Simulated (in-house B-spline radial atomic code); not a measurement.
**Ac⁶⁺: excited configurations**

How much energy does it take to promote electrons of Ac⁶⁺ to other shells? Each configuration is solved by itself and compared with the reference.

Method: scalar-relativistic (spin-free one-electron X2C) r2SCAN0, spin-polarised, spherical density, exact exchange averaged over the configuration, Fermi nucleus, basis-set limit. Code: in-house B-spline radial atomic code version 1.

## (1) The atom as given

- element: actinium (Z = 89)
- charge: +6
- electrons: 83
- configuration: [Xe] 4f14 5d10 6s2 6p3
- Hamiltonian: scalar-relativistic (X2C)
- nucleus: Fermi, rms radius 5.670 fm

Outer shells as boxes (Hund's rule):

[Xe] 4f14 5d10 6s2 6p3
```
[Xe] core
4f [↑↓][↑↓][↑↓][↑↓][↑↓][↑↓][↑↓]
5d [↑↓][↑↓][↑↓][↑↓][↑↓]
6s [↑↓]
6p [↑ ][↑ ][↑ ]
```

Where spins are not typed, each open shell is filled with up spins first.

## (2) The reference configuration

Input settings:

```ini
Z = 89
electrons = 83.0
configuration = [Xe] 4f14 5d10 6s2 6p3
hamiltonian = x2c
method = r2scan0
spin_polarised = True
nucleus = fermi
rms_radius = 5.669742287528599
mass_number = 227
atomic_mass = 227.027750594
speed_of_light = 137.035999084
exact_exchange = averaged over the configuration
```

On the command line:

```bash
python run_scf.py task.json out
```

One command runs all members of the session, one after another, from task.json.

Results of the run (chosen fields of its result record, rounded):

```text
{
  "status": "converged",
  "scf [iteration, energy, orbital gradient]": [
    [1, -25703.7211133, 0.223],
    [2, -25703.741194, 0.00263],
    [3, -25703.7412092, 0.00134],
    [4, -25703.7412129, 0.000667],
    [5, -25703.7412142, 4.72e-05],
    [6, -25703.7412142, 5.75e-06],
    [7, -25703.7412142, 1.52e-06],
    [8, -25703.7412142, 4e-07]
  ],
  "energy [hartree]": {"total": -25703.7412142, "kinetic": 30960.9330416, "nuclear": -65703.1942564, "coulomb": 9492.9333616, "exact_exchange": -112.008849564, "xc": -342.404511415},
  "orbitals [hartree, bohr; first row names the columns]": [
    ["name", "occ", "eps", "<r>", "<r^2>", "<1/r>", "r_max"],
    ["1s up", 1.0, -3928.7988, 0.013411, 0.00025843, 132.37, 0.007557],
    ["1s down", 1.0, -3928.7902, 0.013411, 0.00025843, 132.37, 0.007557],
    ["2s up", 1.0, -729.51233, 0.059205, 0.0042256, 31.54, 0.050566],
    ["2s down", 1.0, -729.51038, 0.059205, 0.0042256, 31.54, 0.050566],
    ["2p up", 3.0, -617.45467, 0.054835, 0.0037014, 23.694, 0.042203],
    ["2p down", 3.0, -617.44864, 0.054835, 0.0037014, 23.694, 0.042204],
    ["3s up", 1.0, -184.86918, 0.15447, 0.02747, 11.193, 0.14359],
    ["3s down", 1.0, -184.86507, 0.15447, 0.02747, 11.193, 0.14359],
    ["3p up", 3.0, -153.12418, 0.15755, 0.028924, 9.1424, 0.14485],
    ["3p down", 3.0, -153.1183, 0.15755, 0.028925, 9.1421, 0.14485],
    ["3d up", 5.0, -122.13446, 0.1442, 0.024326, 8.3083, 0.11871],
    ["3d down", 5.0, -122.13029, 0.1442, 0.024326, 8.3083, 0.11871],
    ["4s up", 1.0, -48.349924, 0.3375, 0.12868, 4.6843, 0.32089],
    ["4s down", 1.0, -48.340267, 0.3375, 0.12868, 4.6838, 0.32091],
    ["4p up", 3.0, -37.827071, 0.36055, 0.1478, 3.9626, 0.33982],
    ["4p down", 3.0, -37.816679, 0.36055, 0.14779, 3.9622, 0.33986],
    ["4d up", 5.0, -26.120877, 0.37697, 0.16371, 3.5209, 0.34485],
    ["4d down", 5.0, -26.11226, 0.37691, 0.16365, 3.5214, 0.34486],
    ["5s up", 1.0, -12.362009, 0.71644, 0.5736, 2.0067, 0.676],
    ["5s down", 1.0, -12.336256, 0.71729, 0.57489, 2.0035, 0.67651],
    ["5p up", 3.0, -9.1342579, 0.80172, 0.72135, 1.6968, 0.74613],
    ["5p down", 3.0, -9.1131976, 0.80217, 0.72158, 1.694, 0.74709],
    ["4f up", 7.0, -13.7849, 0.37877, 0.16872, 3.1519, 0.30291],
    ["4f down", 7.0, -13.776619, 0.37867, 0.16862, 3.1525, 0.30291],
    ["5d up", 5.0, -5.4168564, 0.95588, 1.0376, 1.3793, 0.85518],
    ["5d down", 5.0, -5.3921178, 0.94877, 1.0197, 1.3872, 0.8547],
    ["6s up", 1.0, -3.8299807, 1.5434, 2.642, 0.86441, 1.4481],
    ["6s down", 1.0, -3.6347886, 1.5213, 2.5734, 0.8858, 1.4295],
    ["6p up", 3.0, -2.939839, 1.7745, 3.4928, 0.73067, 1.6649]
  ],
  "sum_r [bohr^k]": {"-1": 774.7428, "1": 39.23713, "2": 37.10277}
}
```

Run time: 0.44 s. Hardware: 1 thread, shared host.

Meta-GGA runs start from a PBE run whose iterations are not counted.

## (3) Run with [Kr] 4d10 4f14 5s2 5p5 5d10 6s2 6p3 7s1

Settings: those of step 2 with these lines changed.

```diff
@@ -2,3 +2,3 @@
 electrons = 83.0
-configuration = [Xe] 4f14 5d10 6s2 6p3
+configuration = [Kr] 4d10 4f14 5s2 5p5 5d10 6s2 6p3 7s1
 hamiltonian = x2c
```

Main fields:

```text
{
  "status": "converged",
  "iterations": 9,
  "energy [hartree]": {"total": -25696.2539249, "kinetic": 30952.8452693, "nuclear": -65641.853472, "coulomb": 9445.85872281, "exact_exchange": -111.525936869, "xc": -341.578508082},
  "orbitals [hartree, bohr; first row names the columns]": [
    ["name", "occ", "eps", "<r>"],
    ["1s up", 1.0, -3929.4976, 0.013411],
    ["1s down", 1.0, -3929.4717, 0.013411],
    ["2s up", 1.0, -730.16953, 0.059204],
    ["2s down", 1.0, -730.16105, 0.059204],
    ["2p up", 3.0, -618.11626, 0.054834],
    ["2p down", 3.0, -618.09737, 0.054835],
    ["3s up", 1.0, -185.50353, 0.15447],
    ["3s down", 1.0, -185.49013, 0.15447],
    ["3p up", 3.0, -153.75871, 0.15754],
    ["3p down", 3.0, -153.74095, 0.15754],
    ["3d up", 5.0, -122.76945, 0.14419],
    ["3d down", 5.0, -122.75594, 0.14419],
    ["4s up", 1.0, -48.969296, 0.33741],
    ["4s down", 1.0, -48.937539, 0.33747],
    ["4p up", 3.0, -38.442715, 0.36045],
    ["4p down", 3.0, -38.410357, 0.36054],
    ["4d up", 5.0, -26.734067, 0.37679],
    ["4d down", 5.0, -26.70713, 0.37658],
    ["4f up", 7.0, -14.39568, 0.37831],
    ["4f down", 7.0, -14.369661, 0.37789],
    ["5s up", 1.0, -12.917755, 0.71294],
    ["5s down", 1.0, -12.768942, 0.71386],
    ["5p up", 3.0, -9.6559983, 0.79541],
    ["5p down", 2.0, -9.5516316, 0.79668],
    ["5d up", 5.0, -5.8789646, 0.93883],
    ["5d down", 5.0, -5.7805326, 0.93603],
    ["6s up", 1.0, -4.1026776, 1.5005],
    ["6s down", 1.0, -3.8827109, 1.4873],
    ["6p up", 3.0, -3.1569694, 1.7269],
    ["7s up", 1.0, -1.8272116, 2.8421]
  ],
  "sum_r [bohr^k]": {"-1": 774.0588, "1": 40.85976, "2": 44.09595},
  "energy_minus_base [hartree]": 7.48728933
}
```

Wall time 0.48 s (1 thread, shared host).

energy_minus_base is the energy less that of the reference run.

Radial density 4πr²n(r) and radial functions P(r) = rR(r):

```csv
r (bohr),4πr²n,5p down,7s up
0.00174,55.90,0.0149,0.0635
0.00275,84.17,0.0287,0.0761
0.00433,114.4,0.0551,0.0845
0.00683,134.0,0.1037,0.0810
0.0108,128.5,0.1857,0.0539
0.0170,111.6,0.2981,-0.0051
0.0268,133.0,0.3906,-0.0817
0.0422,173.0,0.3165,-0.1088
0.0665,142.5,-0.0774,-0.0013
0.105,156.0,-0.5199,0.1502
0.165,131.6,-0.1614,0.0240
0.261,107.4,0.7286,-0.2161
0.411,84.39,0.1144,0.0979
0.648,35.35,-1.2508,0.2549
1.02,19.09,-0.9627,-0.3612
1.61,6.116,-0.1860,-0.1416
2.54,1.298,-0.0074,0.7126
4.00,0.1755,0.0000,0.4100
6.31,0.0008856,0.0000,0.0297
9.95,2.963e-08,0.0000,0.0002
```

Clear maxima of the radial density (full grid of the record): 0.0086, 0.042, 0.13, 0.33 bohr.

X-ray form factor of the spherical density:

| sinθ/λ (1/Å) | f (electrons) |
| --- | --- |
| 0 | 83.000 |
| 0.1 | 80.029 |
| 0.2 | 73.421 |
| 0.3 | 66.206 |
| 0.4 | 59.485 |
| 0.6 | 48.482 |
| 0.8 | 40.261 |
| 1 | 33.949 |
| 1.4 | 24.752 |
| 1.8 | 18.805 |
| 2.5 | 13.859 |
| 4 | 8.249 |
| 6 | 4.923 |

## (4) Configuration [Xe] 4f14 5d10 6s2 6p2 7p1

Settings: those of step 3 with these lines changed.

```diff
@@ -2,3 +2,3 @@
 electrons = 83.0
-configuration = [Kr] 4d10 4f14 5s2 5p5 5d10 6s2 6p3 7s1
+configuration = [Xe] 4f14 5d10 6s2 6p2 7p1
 hamiltonian = x2c
```

Main fields:

```text
{
  "status": "converged",
  "iterations": 8,
  "energy [hartree]": {"total": -25702.2119821, "kinetic": 30959.3279371, "nuclear": -65681.8480556, "coulomb": 9474.23760847, "exact_exchange": -111.817356556, "xc": -342.112115532},
  "orbitals [hartree, bohr; first row names the columns]": [
    ["name", "occ", "eps", "<r>"],
    ["1s up", 1.0, -3929.0379, 0.013411],
    ["1s down", 1.0, -3929.0309, 0.013411],
    ["2s up", 1.0, -729.74722, 0.059205],
    ["2s down", 1.0, -729.74563, 0.059205],
    ["2p up", 3.0, -617.68931, 0.054835],
    ["2p down", 3.0, -617.68446, 0.054835],
    ["3s up", 1.0, -185.10067, 0.15447],
    ["3s down", 1.0, -185.09734, 0.15447],
    ["3p up", 3.0, -153.35534, 0.15755],
    ["3p down", 3.0, -153.35061, 0.15755],
    ["3d up", 5.0, -122.36602, 0.1442],
    ["3d down", 5.0, -122.36266, 0.1442],
    ["4s up", 1.0, -48.578036, 0.33749],
    ["4s down", 1.0, -48.570216, 0.3375],
    ["4p up", 3.0, -38.054631, 0.36054],
    ["4p down", 3.0, -38.046228, 0.36054],
    ["4d up", 5.0, -26.348518, 0.37694],
    ["4d down", 5.0, -26.341526, 0.37688],
    ["5s up", 1.0, -12.579949, 0.71636],
    ["5s down", 1.0, -12.559416, 0.71699],
    ["5p up", 3.0, -9.3506765, 0.80166],
    ["5p down", 3.0, -9.3336291, 0.80161],
    ["4f up", 7.0, -14.012384, 0.3787],
    ["4f down", 7.0, -14.005677, 0.37862],
    ["5d up", 5.0, -5.6279414, 0.95233],
    ["5d down", 5.0, -5.6072596, 0.94685],
    ["6s up", 1.0, -3.9686163, 1.5205],
    ["6s down", 1.0, -3.8219387, 1.5086],
    ["6p up", 2.0, -3.0660527, 1.7467],
    ["7p up", 1.0, -1.5058745, 3.3343]
  ],
  "sum_r [bohr^k]": {"-1": 774.5036, "1": 40.67496, "2": 45.4355},
  "energy_minus_base [hartree]": 1.52923205
}
```

Run time: 0.43 s. Hardware: 1 thread, shared host.

## (5) [Xe] 4f14 5d9 6s2 6p3 6f1

Settings: those of step 4 with these lines changed.

```diff
@@ -2,3 +2,3 @@
 electrons = 83.0
-configuration = [Xe] 4f14 5d10 6s2 6p2 7p1
+configuration = [Xe] 4f14 5d9 6s2 6p3 6f1
 hamiltonian = x2c
```

Main fields:

```text
{
  "status": "converged",
  "iterations": 8,
  "energy [hartree]": {"total": -25699.3841478, "kinetic": 30957.0541459, "nuclear": -65653.7940054, "coulomb": 9450.73683827, "exact_exchange": -111.640911533, "xc": -341.74021498},
  "orbitals [hartree, bohr; first row names the columns]": [
    ["name", "occ", "eps", "<r>"],
    ["1s up", 1.0, -3929.3623, 0.013411],
    ["1s down", 1.0, -3929.3529, 0.013411],
    ["2s up", 1.0, -730.08613, 0.059205],
    ["2s down", 1.0, -730.07259, 0.059204],
    ["2p up", 3.0, -618.02868, 0.054835],
    ["2p down", 3.0, -618.01195, 0.054835],
    ["3s up", 1.0, -185.42285, 0.15447],
    ["3s down", 1.0, -185.41425, 0.15447],
    ["3p up", 3.0, -153.67799, 0.15754],
    ["3p down", 3.0, -153.66656, 0.15754],
    ["3d up", 5.0, -122.6924, 0.14419],
    ["3d down", 5.0, -122.67831, 0.14419],
    ["4s up", 1.0, -48.891416, 0.33744],
    ["4s down", 1.0, -48.870328, 0.33748],
    ["4p up", 3.0, -38.366136, 0.36048],
    ["4p down", 3.0, -38.345574, 0.3605],
    ["4d up", 5.0, -26.659292, 0.37685],
    ["4d down", 5.0, -26.637461, 0.37689],
    ["5s up", 1.0, -12.871667, 0.71445],
    ["5s down", 1.0, -12.785988, 0.71445],
    ["5p up", 3.0, -9.6253402, 0.79752],
    ["5p down", 3.0, -9.5309056, 0.79745],
    ["4f up", 7.0, -14.322226, 0.3785],
    ["4f down", 7.0, -14.301457, 0.37822],
    ["5d up", 5.0, -5.8677746, 0.94275],
    ["5d down", 4.0, -5.7850148, 0.93734],
    ["6s up", 1.0, -4.118374, 1.5044],
    ["6s down", 1.0, -3.8974147, 1.4905],
    ["6p up", 3.0, -3.1765621, 1.7218],
    ["6f up", 1.0, -1.2136697, 3.2744]
  ],
  "sum_r [bohr^k]": {"-1": 774.1894, "1": 41.1855, "2": 46.95444},
  "energy_minus_base [hartree]": 4.35706642
}
```

Run time: 0.37 s. Hardware: 1 thread, shared host.

## (6) [Xe] 4f14 5d9 6s2 6p3 7p1

Settings: those of step 5 with these lines changed.

```diff
@@ -2,3 +2,3 @@
 electrons = 83.0
-configuration = [Xe] 4f14 5d9 6s2 6p3 6f1
+configuration = [Xe] 4f14 5d9 6s2 6p3 7p1
 hamiltonian = x2c
```

Main fields:

```text
{
  "status": "converged",
  "iterations": 8,
  "energy [hartree]": {"total": -25699.6896927, "kinetic": 30957.5246306, "nuclear": -65654.015217, "coulomb": 9450.18659534, "exact_exchange": -111.644674943, "xc": -341.741026765},
  "orbitals [hartree, bohr; first row names the columns]": [
    ["name", "occ", "eps", "<r>"],
    ["1s up", 1.0, -3929.3616, 0.013411],
    ["1s down", 1.0, -3929.3511, 0.013411],
    ["2s up", 1.0, -730.09035, 0.059205],
    ["2s down", 1.0, -730.07654, 0.059204],
    ["2p up", 3.0, -618.0328, 0.054835],
    ["2p down", 3.0, -618.01535, 0.054835],
    ["3s up", 1.0, -185.43092, 0.15447],
    ["3s down", 1.0, -185.42303, 0.15447],
    ["3p up", 3.0, -153.68611, 0.15754],
    ["3p down", 3.0, -153.67527, 0.15754],
    ["3d up", 5.0, -122.70032, 0.14419],
    ["3d down", 5.0, -122.68684, 0.14419],
    ["4s up", 1.0, -48.899786, 0.33744],
    ["4s down", 1.0, -48.878164, 0.33748],
    ["4p up", 3.0, -38.374511, 0.36048],
    ["4p down", 3.0, -38.353216, 0.3605],
    ["4d up", 5.0, -26.667382, 0.37685],
    ["4d down", 5.0, -26.645108, 0.37689],
    ["5s up", 1.0, -12.878705, 0.71427],
    ["5s down", 1.0, -12.793897, 0.71442],
    ["5p up", 3.0, -9.6306593, 0.79734],
    ["5p down", 3.0, -9.5384973, 0.79731],
    ["4f up", 7.0, -14.330096, 0.3785],
    ["4f down", 7.0, -14.309667, 0.3782],
    ["5d up", 5.0, -5.8713725, 0.94281],
    ["5d down", 4.0, -5.7913214, 0.9369],
    ["6s up", 1.0, -4.1250711, 1.5014],
    ["6s down", 1.0, -3.897957, 1.4906],
    ["6p up", 3.0, -3.179356, 1.7179],
    ["7p up", 1.0, -1.5269988, 3.2877]
  ],
  "sum_r [bohr^k]": {"-1": 774.1919, "1": 41.1816, "2": 46.75478},
  "energy_minus_base [hartree]": 4.0515215
}
```

Wall time 0.44 s (1 thread, shared host).

## (7) Configuration [Xe] 4f14 5d9 6s2 6p3 7f1

Settings: those of step 6 with these lines changed.

```diff
@@ -2,3 +2,3 @@
 electrons = 83.0
-configuration = [Xe] 4f14 5d9 6s2 6p3 7p1
+configuration = [Xe] 4f14 5d9 6s2 6p3 7f1
 hamiltonian = x2c
```

Main fields:

```text
{
  "status": "converged",
  "iterations": 8,
  "energy [hartree]": {"total": -25698.9439877, "kinetic": 30956.6649798, "nuclear": -65643.2740546, "coulomb": 9440.97393284, "exact_exchange": -111.634616752, "xc": -341.674229041},
  "orbitals [hartree, bohr; first row names the columns]": [
    ["name", "occ", "eps", "<r>"],
    ["1s up", 1.0, -3929.481, 0.013411],
    ["1s down", 1.0, -3929.4715, 0.013411],
    ["2s up", 1.0, -730.206, 0.059205],
    ["2s down", 1.0, -730.19244, 0.059204],
    ["2p up", 3.0, -618.14847, 0.054835],
    ["2p down", 3.0, -618.13168, 0.054835],
    ["3s up", 1.0, -185.54361, 0.15447],
    ["3s down", 1.0, -185.53553, 0.15447],
    ["3p up", 3.0, -153.79871, 0.15754],
    ["3p down", 3.0, -153.78782, 0.15754],
    ["3d up", 5.0, -122.81313, 0.14419],
    ["3d down", 5.0, -122.7995, 0.14419],
    ["4s up", 1.0, -49.011396, 0.33743],
    ["4s down", 1.0, -48.990518, 0.33748],
    ["4p up", 3.0, -38.485995, 0.36047],
    ["4p down", 3.0, -38.465569, 0.3605],
    ["4d up", 5.0, -26.77902, 0.37684],
    ["4d down", 5.0, -26.757379, 0.37688],
    ["5s up", 1.0, -12.988622, 0.71431],
    ["5s down", 1.0, -12.904385, 0.71437],
    ["5p up", 3.0, -9.7408943, 0.79728],
    ["5p down", 3.0, -9.6485265, 0.79727],
    ["4f up", 7.0, -14.441822, 0.37848],
    ["4f down", 7.0, -14.421588, 0.3782],
    ["5d up", 5.0, -5.9809478, 0.9422],
    ["5d down", 4.0, -5.9009342, 0.93677],
    ["6s up", 1.0, -4.2260288, 1.5024],
    ["6s down", 1.0, -4.0044673, 1.4878],
    ["6p up", 3.0, -3.2803316, 1.715],
    ["7f up", 1.0, -0.80559081, 5.3989]
  ],
  "sum_r [bohr^k]": {"-1": 774.0713, "1": 43.27802, "2": 67.67521},
  "energy_minus_base [hartree]": 4.79722648
}
```

Wall time 0.41 s (1 thread, shared host).

## (8) Run with [Kr] 4d9 4f14 5s2 5p6 5d10 6s2 6p4

Settings: those of step 7 with these lines changed.

```diff
@@ -2,3 +2,3 @@
 electrons = 83.0
-configuration = [Xe] 4f14 5d9 6s2 6p3 7f1
+configuration = [Kr] 4d9 4f14 5s2 5p6 5d10 6s2 6p4
 hamiltonian = x2c
```

Main fields:

```text
{
  "status": "converged",
  "iterations": 8,
  "energy [hartree]": {"total": -25680.2600942, "kinetic": 30938.8196226, "nuclear": -65586.4086303, "coulomb": 9418.99945989, "exact_exchange": -110.930939517, "xc": -340.739606919},
  "orbitals [hartree, bohr; first row names the columns]": [
    ["name", "occ", "eps", "<r>"],
    ["1s up", 1.0, -3930.14, 0.013411],
    ["1s down", 1.0, -3930.1329, 0.013411],
    ["2s up", 1.0, -730.88767, 0.059203],
    ["2s down", 1.0, -730.82427, 0.059201],
    ["2p up", 3.0, -618.83202, 0.054833],
    ["2p down", 3.0, -618.77217, 0.05483],
    ["3s up", 1.0, -186.07817, 0.15444],
    ["3s down", 1.0, -186.05977, 0.15443],
    ["3p up", 3.0, -154.33248, 0.1575],
    ["3p down", 3.0, -154.30817, 0.15749],
    ["3d up", 5.0, -123.37351, 0.14413],
    ["3d down", 5.0, -123.3212, 0.14417],
    ["4s up", 1.0, -49.397791, 0.33666],
    ["4s down", 1.0, -49.257096, 0.33668],
    ["4p up", 3.0, -38.837804, 0.35927],
    ["4p down", 3.0, -38.685995, 0.35937],
    ["4d up", 5.0, -27.107335, 0.37478],
    ["4d down", 4.0, -26.995474, 0.37547],
    ["4f up", 7.0, -14.760188, 0.37443],
    ["4f down", 7.0, -14.656528, 0.37459],
    ["5s up", 1.0, -12.878764, 0.70795],
    ["5s down", 1.0, -12.837511, 0.70939],
    ["5p up", 3.0, -9.5769945, 0.78919],
    ["5p down", 3.0, -9.5469611, 0.79049],
    ["5d up", 5.0, -5.7606398, 0.93063],
    ["5d down", 5.0, -5.7330957, 0.92744],
    ["6s up", 1.0, -3.9572257, 1.5082],
    ["6s down", 1.0, -3.8271688, 1.5002],
    ["6p up", 3.0, -3.0283507, 1.7327],
    ["6p down", 1.0, -2.9239045, 1.7384]
  ],
  "sum_r [bohr^k]": {"-1": 773.4355, "1": 40.00948, "2": 38.8839},
  "energy_minus_base [hartree]": 23.48112
}
```

It took 0.4 s on 1 thread, shared host.

## (9) Energies above the reference

| net move | configuration | 2|M_S|+1 | energy above the reference (eV) | largest <r> (bohr) |
| --- | --- | --- | --- | --- |
| 6p → 7p | [Xe] 4f14 5d10 6s2 6p2 7p1 | 4 | 41.613 | 3.33 |
| 5d → 7p | [Xe] 4f14 5d9 6s2 6p3 7p1 | 6 | 110.25 | 3.29 |
| 5d → 6f | [Xe] 4f14 5d9 6s2 6p3 6f1 | 6 | 118.56 | 3.27 |
| 5d → 7f | [Xe] 4f14 5d9 6s2 6p3 7f1 | 6 | 130.54 | 5.40 |
| 5p → 7s | [Kr] 4d10 4f14 5s2 5p5 5d10 6s2 6p3 7s1 | 6 | 203.74 | 2.84 |
| 4d → 6p | [Kr] 4d9 4f14 5s2 5p6 5d10 6s2 6p4 | 4 | 638.95 | 1.74 |

What this shows: The energies run from 41.613 eV (6p → 7p) to 638.95 eV (4d → 6p). 3 of them lie more than 60 % above minus the reference's highest level (79.997 eV), in the range where a state can decay by emitting an electron. Two partly filled shells share a symmetry and can mix in the average, which may lower the energy, for: 6p → 7p. The reference has 2|M_S|+1 = 4; 4 of the configurations differ from it in spin. These are spherical averages at the typed spins, not spectroscopic levels.
